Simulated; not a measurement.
# MgSnP2 (II-IV-V2 ordering on zincblende lattice): optics runs under varied settings, part 2 of 2

Which of these optics inputs for MgSnP2 (II-IV-V2 ordering on zincblende lattice) end well? Each is run as it stands.

Plane waves, PAW; the settings change from run to run, as each input shows; no spin-orbit coupling unless a run is so named.

### Step 3. Input 2

input.yaml reads:

```yaml
crystal:
  lattice:
    - [2.068870209, 1.1944627721, 6.7767425307]
    - [-2.068870209, 1.1944627721, 6.7767425307]
    - [0.0, -2.3889255442, 6.7767425307]
  atoms:
    - { symbol: Mg, position: [1.0079247156, 0.0079247156, 0.0079247156] }
    - { symbol: Sn, position: [0.491756403, 0.491756403, 0.491756403] }
    - { symbol: P, position: [0.3724192581, 0.3724192581, 0.3724192581] }
    - { symbol: P, position: [0.8778996232, 0.8778996232, 0.8778996232] }
kpoints:
  mp_grid: { grid: [4, 4, 4] }
hamiltonian:
  xc: r2scan
scf:
  occupations: { method: fermi_dirac, width: 0.02 }
output:
  optics:
    e_range: [0, 6]
    de: 0.05
    sigma: 0.03
    scissors: 0
    scheme: gaussian
    drude_damping: 0.02
    bands: { spectra_wanted_up_to: 6 }
```

On the command line:

```console
$ dft run input.yaml --threads 4 --pin off --max-ram 3686MiB --backend cpu --events-out ev --progress --plain --runs-dir out
```

The program printed:

```text
Warning: RAYON_NUM_THREADS=4 ignored (pool sized by the plan → 4); use --threads N
basis.fft_grid_basis auto: the FFT boxes are laid along the combinations [[1, 0, -1], [0, 1, -1], [0, 0, 1]] of the cell's own vectors, 4.138, 4.138 and 7.185 Å long. The dense box has 32×32×54 points. Along the cell's own vectors, as sized, it would have 54×54×54, 2.85 times as many. Of the 6 symmetry operations that the crystal satisfies within crystal.symmetry.tolerance (time reversal apart; of a slab, those that keep its plane) the dense box along the cell's own vectors carries 6, and the one as laid loses 4 of those. basis.fft_grid_basis: typed keeps the cell's own vectors: state it where this run's energies or levels are differenced outside the engine with another run's, or held beside a run that keeps those vectors.
Engine: dft, aarch64-unknown-linux-gnu
Pseudopotentials: kind: paw
Pseudopotential: Mg, paw, valence charge 10, recommended cutoff 500 eV (meta_gga), Mg.paw
Pseudopotential: Sn, paw, valence charge 14, recommended cutoff 500 eV (meta_gga), Sn.paw
Pseudopotential: P, paw, valence charge 5, recommended cutoff 500 eV (meta_gga), P.paw
Functional definition: r2SCAN
  parameter k0 = 0.174
  parameter k1 = 0.065
  parameter a1 = 4.9479
  exchange = r2scan_x(k0 = k0, k1 = k1, a1 = a1)
  correlation = r2scan_c
Crystal: 4 atoms, lattice volume = 100.480 Å³
Basis set: ecut = 500 eV, 2503 PW (Γ), FFT grids on a1−a3, a2−a3, a3, exchange–correlation on 128×128×216 points (64 copies of the dense FFT grid, shifted against one another)
Bands: 21, of which v1, the nominal top of the filled ones, is band 17 counted from 1 (16 counted from 0)
Symmetry: 6 space group operations
Space group: R3m (ITA 160), of the structure as read, at distance tolerance 4.6e-5 Å
k-points: 13 of 64 (time reversal used)
Non-local potential: Mg, projectors of the file, l = 0: 3, l = 1: 2, l = 2: 1
Non-local potential: Sn, projectors of the file, l = 0: 2, l = 1: 2, l = 2: 2, l = 3: 2
Non-local potential: P, projectors of the file, l = 0: 2, l = 1: 2, l = 2: 2
PAW form: soft (Blöchl's): semilocal exchange-correlation on the pseudo side does not see the compensation charge
PAW frozen core: Mg, regenerated for the run's functional (the file was generated under x = pbe(κ = 0.804, μ = 0.2195149727645171), c = pbe(β = 0.06672455060314922))
PAW frozen core: Sn, regenerated for the run's functional (the file was generated under x = pbe(κ = 0.804, μ = 0.2195149727645171), c = pbe(β = 0.06672455060314922))
PAW frozen core: P, regenerated for the run's functional (the file was generated under x = pbe(κ = 0.804, μ = 0.2195149727645171), c = pbe(β = 0.06672455060314922))
PAW one-centre angular grid: Mg, 302 points (default); XC on 224 Gauss nodes
PAW one-centre angular grid: Sn, 590 points (default); XC on 249 of its mesh's 2787 points in the sphere
PAW one-centre angular grid: P, 302 points (default); XC on 160 Gauss nodes
Initial density: superposition of atomic densities (neutral atoms: chi_scale 0, normalization atom), corrected by the library's trained network
Initial wavefunctions: pseudopotential atomic-orbital guess
Functional: x = r2scan, c = r2scan; τ floored in thin density (d = 2e-4 eV/Å³)
SCF iter   1: F=—  HF=-9484.616799 eV  |F-HF|=—  |Δ(HF+E_count)|=         —  Δρ=6.13e-3  dr2=5.04e-2  dr2_τ=1.36e-2  ethr=1.77e-3  ⟨swp⟩=7.5  Hψ=1569  notcnv=0
preconditioner: auto → Resta (q_TF=auto, 2.277 Å⁻¹)  ε∞=4.2  [insulator: Δε(μ)=0.240 eV  Ē_g=8.303 eV  σ=0.020 eV  W_gap=0.99  n_scr=22 (ndim 8)  ℏωp=14.8 eV  f_vac=0.012  D(μ)=0.01/eV (n_scr^D=0)  ε∞_Penn≈4.2]
SCF iter   2: F=—  HF=-9484.646682 eV  |F-HF|=—  |Δ(HF+E_count)|=   2.99e-2  Δρ=3.23e-3  dr2=1.35e-2  dr2_τ=1.16e-4  ethr=1.48e-4  ⟨swp⟩=3.8  Hψ=711  notcnv=0
SCF iter   3: F=—  HF=-9484.645271 eV  |F-HF|=—  |Δ(HF+E_count)|=   1.41e-3  Δρ=6.62e-4  dr2=5.23e-4  dr2_τ=9.81e-6  ethr=3.97e-5  ⟨swp⟩=3.5  Hψ=473  notcnv=0
SCF iter   4: F=—  HF=-9484.645419 eV  |F-HF|=—  |Δ(HF+E_count)|=   1.48e-4  Δρ=2.46e-4  dr2=1.68e-4  dr2_τ=4.66e-6  ethr=1.54e-6  ⟨swp⟩=2.5  Hψ=480  notcnv=0
SCF iter   5: F=—  HF=-9484.645406 eV  |F-HF|=—  |Δ(HF+E_count)|=   1.27e-5  Δρ=7.71e-5  dr2=9.56e-6  dr2_τ=1.80e-7  ethr=4.94e-7  ⟨swp⟩=2.3  Hψ=387  notcnv=0
SCF iter   6: F=—  HF=-9484.645408 eV  |F-HF|=—  |Δ(HF+E_count)|=   1.69e-6  Δρ=1.67e-5  dr2=4.09e-7  dr2_τ=1.14e-8  ethr=2.81e-8  ⟨swp⟩=2.0  Hψ=378  notcnv=0
SCF iter   7: F=—  HF=-9484.645409 eV  |F-HF|=—  |Δ(HF+E_count)|=   1.01e-6  Δρ=5.59e-6  dr2=5.75e-8  dr2_τ=2.01e-9  ethr=1.20e-9  ⟨swp⟩=2.6  Hψ=481  notcnv=0
SCF iter   8: F=—  HF=-9484.645409 eV  |F-HF|=—  |Δ(HF+E_count)|=   2.26e-9  Δρ=1.47e-6  dr2=3.26e-9  dr2_τ=9.06e-11  ethr=1.69e-10  ⟨swp⟩=2.0  Hψ=424  notcnv=0
SCF iter   9: F=—  HF=-9484.645409 eV  |F-HF|=—  |Δ(HF+E_count)|=  5.07e-10  Δρ=3.29e-7  dr2=1.43e-10  dr2_τ=7.50e-12  ethr=9.58e-12  ⟨swp⟩=2.0  Hψ=443  notcnv=0
SCF iter  10: F=—  HF=-9484.645409 eV  |F-HF|=—  |Δ(HF+E_count)|=  8.00e-11  Δρ=9.31e-8  dr2=1.07e-11  dr2_τ=3.56e-13  ethr=1.00e-12  ⟨swp⟩=3.0  Hψ=522  notcnv=0
SCF iter  11: F=-9484.645409 eV  HF=-9484.645409 eV  |F-HF|=5.46e-12  |Δ(HF+E_count)|=  1.82e-12  Δρ=2.57e-8  dr2=1.35e-12  dr2_τ=5.03e-14  ethr=1.00e-12  ⟨swp⟩=3.9  Hψ=923  notcnv=0
SCF 1 converged in 11 iterations: F = -9484.645409 eV  dr2 = 1.35e-12
NSCF: frozen V_eff on 13 k-points
Optics k sum: 0 of 13 k-points
[...]
WARN: output.optics: on 4 of the rows wanted, those up to 6.000 eV, the energy-loss function is not bounded in the bands left out, and is left empty along some axis. In full: what the bands over the 31 summed would add to eps1, eps2 and the energy-loss function is held between a lower and an upper bound (12 Lanczos steps). eps1, eps2 and their loss function (loss_summed_bands) are given on every row as the summed bands alone make them. Along an axis, on a row where the two bounds hold the loss function to about 1 % of the greater of itself and 0.5 % of |1/eps|, its cell (loss_completed) is given, with the completed eps1 and eps2 that it is formed of (a cell that is left empty reads nan in the table and null in the record). The two bounds hold it so along every axis on 116 of the 120 rows up to 6.000 eV; on the other 4, the lowest at 0.050 eV, those cells are left empty along some axis; the steps ended with no row wanted left that a further step could bound, as where the summed bands' own error is too great, or, of a sum inside the cells of its k-points, where these part, or are assumed to part, too far in what the bands left out add (a denser output.optics.nscf_kmesh narrows that). The run works to bound the rows up to 6.000 eV and no higher ones: a peak of the loss function over that energy may be left empty with no warning. To have the run work for it, set output.optics.bands.spectra_wanted_up_to to a higher energy. perfect_screening_sum, loss_f_sum_n_eff and, beside carriers, perfect_screening_limit are those of loss_summed_bands: over the bounded function the two sums would run over rows that are not all bounded, and lack what the bands left out lay past the top of the energy grid. Bounded is said of the bands left out alone, which are those that the basis at basis.ecutwfc holds: it says nothing of that cutoff, of the k-point mesh, of what the sum inside its cells errs by (eps2_relative_error), of the factors of all_electron_strengths, nor of how far the SCF is converged. The bands left out are taken at the k-points, and what their mean over the points' cells stands off that by is in neither bound: the run's estimate of it, which the test of a row counts in, is 0.03 % of |eps| at the most among the values given; where the mean stood off by over 0.5 % the points' spread read 0.1 to 3 times that
SCF converged after 11 iterations
Free energy (F): -9484.645409 eV
Harris-Foulkes:  -9484.645409 eV  (|F-HF|=5.46e-12)
Internal energy: -9484.644564 eV  (E = F + TS)
E sigma→0 (E₀):  -9484.644986 eV
Entropy (-TS):   -0.000845 eV (-0.211 meV/atom)
Fermi energy:    5.731889 eV
--- Per-component energies (eV) ---
  E_band       = -518.912889
  E_kinetic    = 400.921471
  E_local      = -3108.135654  (includes V_loc(G=0)·N_el)
  E_nonlocal   = 131.010460
  E_hartree    = 1371.127008
  E_xc         = -516.980676
  E_vxc        = -271.666291  (∫ρ·V_xc dr)
  E_paw        = -5610.644931  (= ΣΔE_a)
  E_vpaw       = -428.086757  (= ΣTr[D̂ρ^β])
  E_aug_tail   = -0.000000  (compensation charges beyond the density's cutoff)
  E_vtau       = 14.789855  (kinetic-family band-sum trace: ∫τ·v_τ [+ j·A + Jᵃ·Aᵃ] dr)
  E_ewald      = -2152.469669
  E_core_change = 0.527427  (= ΣΔE_core)
  E_smearing   = -0.000845  (= −TS)
  E_closure    = 0.000000  (closes the sum)
  Σ components = -9484.645409   (vs F -9484.645409, Δ=0.00e0)
--- Band table (eV; the first three rows and the last of 13) ---
  k-point 0: bands = ["-71.7971", "-36.9309", "-36.8850", "-36.8850", "-16.7550", "-16.7550", "-16.7525", "-16.6795", "-16.6795", "-6.7444", "-4.2629", "-0.3497", "4.0386", "4.0386", "5.0438", "5.6924", "5.6924", "5.7538", "8.8109", "8.8109", "9.1095"]
  k-point 1: bands = ["-71.7971", "-36.9308", "-36.8857", "-36.8852", "-16.7635", "-16.7431", "-16.7418", "-16.6849", "-16.6799", "-6.1565", "-4.0702", "-0.3961", "1.8690", "3.3648", "3.8047", "4.3461", "5.2263", "7.2826", "9.0285", "10.1424", "10.4219"]
  k-point 2: bands = ["-71.7971", "-36.9308", "-36.8864", "-36.8854", "-16.7704", "-16.7331", "-16.7317", "-16.6899", "-16.6799", "-5.0852", "-4.1988", "-1.3239", "2.2712", "2.5462", "2.8615", "2.9927", "4.8741", "7.1485", "9.4282", "9.7468", "11.0315"]
  k-point 12: bands = ["-71.7971", "-36.9309", "-36.8850", "-36.8850", "-16.7550", "-16.7550", "-16.7524", "-16.6795", "-16.6795", "-6.6316", "-4.6518", "0.8883", "2.9218", "4.0889", "4.0889", "5.5160", "5.5160", "6.3988", "9.1695", "9.1695", "10.0276"]
```

Run time: 1.7 min. Hardware: 4 threads of Arm Neoverse N1, shared host; peak memory 0.96 GiB.

optics.tsv begins:

```
# eps2_relative_error = 0.0069
# drude_weight_relative_error = 0.6812
# drude_damping_ev = 2e-2
# drude_plasma_energy_squared_ev2(xx yy zz xy xz yz) = 0.013833 0.013833 0.005030 0.000000 -0.000000 -0.000000
# drude_plasma_energy_ev(xx yy zz) = 0.117612 0.117612 0.070922
# f_sum_n_eff(xx yy zz) = 16.016192 16.016192 16.211470 of n_electrons = 34.000000
# n_bands = 31
# n_bands_set_by = photon_energy
# valid_up_to_ev = 10.758069
```

The dielectric function from optics.tsv (yy equals xx), one row in 8 (narrow peaks fall between the rows):

```tsv
E (eV)	ε₂ xx	ε₂ zz	ε₁ xx	ε₁ zz
0.05	2.52	0.70	8.43	8.84
0.45	1.38	0.40	9.36	10.51
0.85	0.96	0.86	9.71	11.06
1.25	1.98	1.16	11.78	11.36
1.65	2.37	2.00	9.07	12.61
2.05	2.80	9.14	10.69	14.79
2.45	4.38	6.01	10.13	8.90
2.85	4.42	4.68	10.59	10.17
3.25	5.95	6.73	12.03	13.05
3.65	12.63	11.39	13.52	12.16
4.05	14.67	14.90	6.15	12.12
4.45	8.85	16.30	2.75	6.05
4.85	10.48	17.31	5.82	1.00
5.25	12.71	13.49	0.40	-3.68
5.65	11.84	9.12	-2.05	-4.69
```

Tallest peaks of ε₂ (mean of the periodic axes): 12.8 at 3.75 eV, 15.1 at 4.15 eV, 15.2 at 5.15 eV.

### Step 4. Summary

This closing draws on all 2 parts.

```tsv
input	settings	ended	result	time
1	LDA, 4×4×4, gaussian width 0.25 eV, scissors 0 eV	converged	tallest peak of ε₂: 16.0 at 3.70 eV	84 s
2	r2SCAN, 4×4×4, gaussian width 0.03 eV, scissors 0 eV	converged	tallest peak of ε₂: 15.2 at 5.15 eV	1.7 min
```

**Reading.** 2 converged. These values shouldn't be quoted for the material: the settings weren't chosen for accuracy.
